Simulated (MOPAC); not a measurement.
# CH7ClO2Si2 (SMILES C[SiH](O)[SiH](O)Cl) at AM1

Aim: the electrostatic solvation energy at fixed shape (COSMO, chloroform) of CH7ClO2Si2 at AM1, from 2 runs. 

The results are computed with MOPAC 23.2.5.

7 further runs of the same task are left out: 1 that didn't finish, 6 set aside as unsound or not needed.

### 1 The structure to begin with

CH7ClO2Si2: 13 atoms, total charge 0, spin state singlet. As SMILES, `C[SiH](O)[SiH](O)Cl`. The shape comes from a force field and isn't a relaxed structure. This is one conformer, not always the lowest.

Bond lengths: C1–Si2 1.853 Å, Si2–O3 1.640 Å, Si2–Si4 2.368 Å, Si4–O5 1.635 Å, Si4–Cl6 2.045 Å, C1–H7 1.099 Å, C1–H8 1.094 Å, C1–H9 1.087 Å, Si2–H10 1.494 Å, O3–H11 0.976 Å, Si4–H12 1.466 Å, O5–H13 0.973 Å. Some angles: C1–Si2–O3 114.7°, C1–Si2–Si4 108.1°, O3–Si2–Si4 111.2°, Si2–Si4–O5 113.6°, Si2–Si4–Cl6 109.3°, O5–Si4–Cl6 104.4°, C1–Si2–H10 111.2°, O3–Si2–H10 104.0°, Si4–Si2–H10 107.3°, Si2–C1–H7 112.3°.

### 2 Energy and gradient at AM1

Input file calc.mop:

```
AM1 DISP GRADIENTS BONDS 1SCF AUX(PRECISION=6) THREADS=1
gradient of CH7ClO2Si2

C -0.356900 1 -1.716800 1 0.867900 1
Si 0.602300 1 -0.454600 1 -0.091600 1
O 1.181000 1 -0.982000 1 -1.532600 1
Si -0.768100 1 1.457500 1 -0.365000 1
O -0.004300 1 2.714700 1 -1.078800 1
Cl -1.309100 1 2.169000 1 1.473900 1
H -0.692100 1 -1.334100 1 1.841500 1
H 0.266000 1 -2.605000 1 1.005900 1
H -1.201600 1 -2.086900 1 0.292300 1
H 1.824500 1 -0.024000 1 0.651900 1
H 1.956000 1 -1.575400 1 -1.521300 1
H -1.984700 1 1.089800 1 -1.095200 1
H 0.372300 1 3.386400 1 -0.483900 1
```

Launch:

```bash
mopac calc.mop
```

calc.out:

```text
MOPAC v23.2.5
AM1 CALCULATION RESULTS
[...]
           Empirical Formula: C H7 O2 Si2 Cl  =    13 atoms
      MOLECULAR POINT GROUP   :   C1
[...]
     SCF FIELD WAS ACHIEVED
[...]
                              SUM =       -153.67208 KCAL/MOL = FINAL HEAT OF FORMATION
          TOTAL ENERGY            =      -1408.70462 EV
          ELECTRONIC ENERGY       =      -4323.26911 EV
          CORE-CORE REPULSION     =       2914.56449 EV
          COSMO AREA              =        161.08 SQUARE ANGSTROMS
          COSMO VOLUME            =        161.66 CUBIC ANGSTROMS
          GRADIENT NORM           =        240.58526          =       66.72635 PER ATOM
          IONIZATION POTENTIAL    =          9.582382 EV
          HOMO LUMO ENERGIES (EV) =         -9.582 -1.279
          NO. OF FILLED LEVELS    =         19
          MOLECULAR WEIGHT        =        142.6891         POINT GROUP:  C1
[...]
                             CARTESIAN COORDINATES
   1    C       -0.356900000    -1.716800000     0.867900000
   2   Si        0.602300000    -0.454600000    -0.091600000
   3    O        1.181000000    -0.982000000    -1.532600000
   4   Si       -0.768100000     1.457500000    -0.365000000
   5    O       -0.004300000     2.714700000    -1.078800000
   6   Cl       -1.309100000     2.169000000     1.473900000
   7    H       -0.692100000    -1.334100000     1.841500000
   8    H        0.266000000    -2.605000000     1.005900000
   9    H       -1.201600000    -2.086900000     0.292300000
  10    H        1.824500000    -0.024000000     0.651900000
  11    H        1.956000000    -1.575400000    -1.521300000
  12    H       -1.984700000     1.089800000    -1.095200000
  13    H        0.372300000     3.386400000    -0.483900000
[...]
              NET ATOMIC CHARGES AND DIPOLE CONTRIBUTIONS
  ATOM NO.   TYPE          CHARGE      No. of ELECS.   s-Pop       p-Pop
    1          C          -0.550466        4.5505     1.26149     3.28897
    2         Si           0.803602        3.1964     0.86604     2.33036
    3          O          -0.599688        6.5997     1.83546     4.76423
    4         Si           0.920665        3.0793     0.87529     2.20405
    5          O          -0.600548        6.6005     1.83371     4.76683
    6         Cl          -0.352392        7.3524     1.97861     5.37379
    7          H           0.101081        0.8989     0.89892
    8          H           0.089733        0.9103     0.91027
    9          H           0.093309        0.9067     0.90669
   10          H          -0.225298        1.2253     1.22530
   11          H           0.242958        0.7570     0.75704
   12          H          -0.183137        1.1831     1.18314
[...]
 DIPOLE           X         Y         Z       TOTAL
 POINT-CHG.     0.458    -0.689     0.106     0.833
 HYBRID         0.594    -0.478     0.602     0.971
 SUM            1.052    -1.166     0.708     1.723
[...]
 * JOB ENDED NORMALLY *
[...]
```

Wall time 0.04 s (1 thread of Arm Neoverse N1, shared host).

### 3 The energy at AM1 (COSMO chloroform)

Input file mol.xyz:

```xyz
13
CH7ClO2Si2 charge 0
C     -0.356900    -1.716800     0.867900
Si     0.602300    -0.454600    -0.091600
O      1.181000    -0.982000    -1.532600
Si    -0.768100     1.457500    -0.365000
O     -0.004300     2.714700    -1.078800
Cl    -1.309100     2.169000     1.473900
H     -0.692100    -1.334100     1.841500
H      0.266000    -2.605000     1.005900
H     -1.201600    -2.086900     0.292300
H      1.824500    -0.024000     0.651900
H      1.956000    -1.575400    -1.521300
H     -1.984700     1.089800    -1.095200
H      0.372300     3.386400    -0.483900
```

Input file job.mop:

```
AM1 EPS=4.71 1SCF CHARGE=0 AUX(PRECISION=6) THREADS=1
CH7ClO2Si2 charge 0

C  -0.35690 1 -1.71680 1  0.86790 1
Si  0.60230 1 -0.45460 1 -0.09160 1
O   1.18100 1 -0.98200 1 -1.53260 1
Si -0.76810 1  1.45750 1 -0.36500 1
O  -0.00430 1  2.71470 1 -1.07880 1
Cl -1.30910 1  2.16900 1  1.47390 1
H  -0.69210 1 -1.33410 1  1.84150 1
H   0.26600 1 -2.60500 1  1.00590 1
H  -1.20160 1 -2.08690 1  0.29230 1
H   1.82450 1 -0.02400 1  0.65190 1
H   1.95600 1 -1.57540 1 -1.52130 1
H  -1.98470 1  1.08980 1 -1.09520 1
H   0.37230 1  3.38640 1 -0.48390 1
```

Launch:

```bash
obabel mol.xyz -omop -xk "AM1 EPS=4.71 1SCF CHARGE=0 AUX(PRECISION=6) THREADS=1" -O job.mop
mopac job.mop
```

job.out:

```text
MOPAC v23.2.5
AM1 CALCULATION RESULTS
[...]
           Empirical Formula: C H7 O2 Si2 Cl  =    13 atoms
      MOLECULAR POINT GROUP   :   C1
[...]
     SCF FIELD WAS ACHIEVED
[...]
          FINAL HEAT OF FORMATION =       -159.67176 KCAL/MOL =    -668.06663 KJ/MOL
          VAN DER WAALS AREA      =        161.08 SQUARE ANGSTROMS
          DIELECTRIC ENERGY       =         -0.27387 EV
          COSMO AREA              =        161.08 SQUARE ANGSTROMS
          COSMO VOLUME            =        161.66 CUBIC ANGSTROMS
          IONIZATION POTENTIAL    =          9.498113 EV
          HOMO LUMO ENERGIES (EV) =         -9.498 -1.162
          NO. OF FILLED LEVELS    =         19
          MOLECULAR WEIGHT        =        142.6891         POINT GROUP:  C1
[...]
                             CARTESIAN COORDINATES
   1    C       -0.356900000    -1.716800000     0.867900000
   2   Si        0.602300000    -0.454600000    -0.091600000
   3    O        1.181000000    -0.982000000    -1.532600000
   4   Si       -0.768100000     1.457500000    -0.365000000
   5    O       -0.004300000     2.714700000    -1.078800000
   6   Cl       -1.309100000     2.169000000     1.473900000
   7    H       -0.692100000    -1.334100000     1.841500000
   8    H        0.266000000    -2.605000000     1.005900000
   9    H       -1.201600000    -2.086900000     0.292300000
  10    H        1.824500000    -0.024000000     0.651900000
  11    H        1.956000000    -1.575400000    -1.521300000
  12    H       -1.984700000     1.089800000    -1.095200000
  13    H        0.372300000     3.386400000    -0.483900000
[...]
              NET ATOMIC CHARGES AND DIPOLE CONTRIBUTIONS
  ATOM NO.   TYPE          CHARGE      No. of ELECS.   s-Pop       p-Pop
    1          C          -0.557134        4.5571     1.26186     3.29528
    2         Si           0.845078        3.1549     0.86084     2.29409
    3          O          -0.631619        6.6316     1.83402     4.79760
    4         Si           0.936660        3.0633     0.87427     2.18907
    5          O          -0.629123        6.6291     1.83241     4.79671
    6         Cl          -0.372355        7.3724     1.97807     5.39428
    7          H           0.103001        0.8970     0.89700
    8          H           0.094330        0.9057     0.90567
    9          H           0.096048        0.9040     0.90395
   10          H          -0.237742        1.2377     1.23774
   11          H           0.264180        0.7358     0.73582
   12          H          -0.193961        1.1940     1.19396
[...]
 DIPOLE           X         Y         Z       TOTAL
 POINT-CHG.     0.692    -0.990     0.127     1.215
 HYBRID         0.560    -0.400     0.608     0.918
 SUM            1.252    -1.390     0.736     2.010
[...]
 * JOB ENDED NORMALLY *
[...]
```

Wall time 0.04 s (1 thread of Arm Neoverse N1, shared host).

### 4 Results

At AM1:

| quantity | value |
| --- | --- |
| gas phase: total energy | -51.76894 Eh |
| gas phase: dipole moment | 1.72 D |
| gas phase: HOMO energy | -9.58 eV |
| gas phase: LUMO energy | -1.28 eV |
| gas phase: HOMO–LUMO gap | 8.30 eV |
| gas phase: heat of formation at this unrelaxed shape | -153.7 kcal/mol |
| gas phase: largest force on an atom | 5.731 eV/Å |
| COSMO, chloroform: dipole moment | 2.01 D |
| COSMO, chloroform: HOMO energy | -9.50 eV |
| COSMO, chloroform: LUMO energy | -1.16 eV |
| COSMO, chloroform: HOMO–LUMO gap | 8.34 eV |
| COSMO, chloroform: heat of formation | -159.7 kcal/mol |
| energy change from gas to solvent at fixed shape | -0.260 eV |

**Reading.** The solvent model (COSMO, chloroform) lowers the energy by 0.26 eV (−6.0 kcal/mol) at the same shape. It holds the electrostatic part alone, without cavity or dispersion terms. The largest force (gas phase) is 5.73 eV/Å: the shape isn't a stationary point for this species at this level.
